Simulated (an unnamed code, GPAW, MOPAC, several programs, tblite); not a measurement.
**Many methods on one cell: CGeHF (chair-type functionalised monolayer)**

A free-standing chair-type functionalised monolayer of CGeHF, relaxed with r2SCAN in the unnamed code, was computed with several methods. In-plane lattice: a = 3.254 Å, b = 3.254 Å, γ = 120.0°; thickness between the outer nuclei 3.38 Å. C is surrounded by 1 H at 1.10 Å and 3 Ge at 1.96 Å; Ge is surrounded by 1 F at 1.71 Å and 3 C at 1.96 Å; H is surrounded by 1 C at 1.10 Å; F is surrounded by 1 Ge at 1.71 Å. The calculation is spin-unpolarised, and the structure need not be a phase that has been made.

```
CELL_PARAMETERS angstrom
3.25402 0.00000 0.00000
-1.62701 2.81806 0.00000
0.00000 0.00000 30.33667
ATOMIC_POSITIONS crystal
C 0.33333 0.66667 0.33951
Ge 0.66667 0.33333 0.32071
H 0.33333 0.66667 0.37572
F 0.66667 0.33333 0.26433
```
The sheet repeats along a and b alone.

Gaps and times are for a single point on this cell. Times are rough, from shared hosts (Arm Neoverse V1), and each method has its own mesh and cell size. PM6 (MOPAC), PM7 (MOPAC), GFN1-xTB (tblite), GFN2-xTB (tblite) treat a cluster of cells at its zone centre, which samples few k points: where these miss a band edge, the gap comes out too large for that reason alone. Gaps from k meshes are read at a limited set of points (mesh, symmetry points, PBE's band edges), so each method's own least gap may be somewhat smaller. xTB and the PM methods were fitted mostly to molecules, and can miss a solid's gap by electronvolts. Minimal bases can be far off for gaps. GLLB-SC's gap includes the derivative discontinuity. d marks a direct gap, i an indirect one (no mark: not told apart), a dash a value that wasn't computed or didn't pass its checks.

```tsv
method	kind	gap (eV)	atoms computed	processor time
PM6 (MOPAC)	semi-empirical	9.92	36	-
PM7 (MOPAC)	semi-empirical	7.17	36	-
GFN1-xTB (tblite)	tight binding	3.95	36	-
GFN2-xTB (tblite)	tight binding	4.65	36	-
light PBE (260 eV and a coarse mesh)	light plane-wave	3.10 d	4	3.6 s
PBE/single zeta (GPAW)	small basis	4.19 d	4	-
PBE	semilocal	3.11 d	4	15 s
r2SCAN	semilocal	3.72 d	4	33 s
GLLB-SC (GPAW)	model potential	5.57	4	-
```

Against r2SCAN (3.72 eV) and with closed or daggered gaps left aside, the nearest gap at the points sampled is that of GFN1-xTB (tblite) (+0.23 eV) and the farthest that of PM6 (MOPAC) (+6.20 eV). r2SCAN is only a yardstick of convenience: semilocal gaps usually lie below measured ones, which GLLB-SC and hybrids aim to mend.

Spin-orbit coupling is left out.
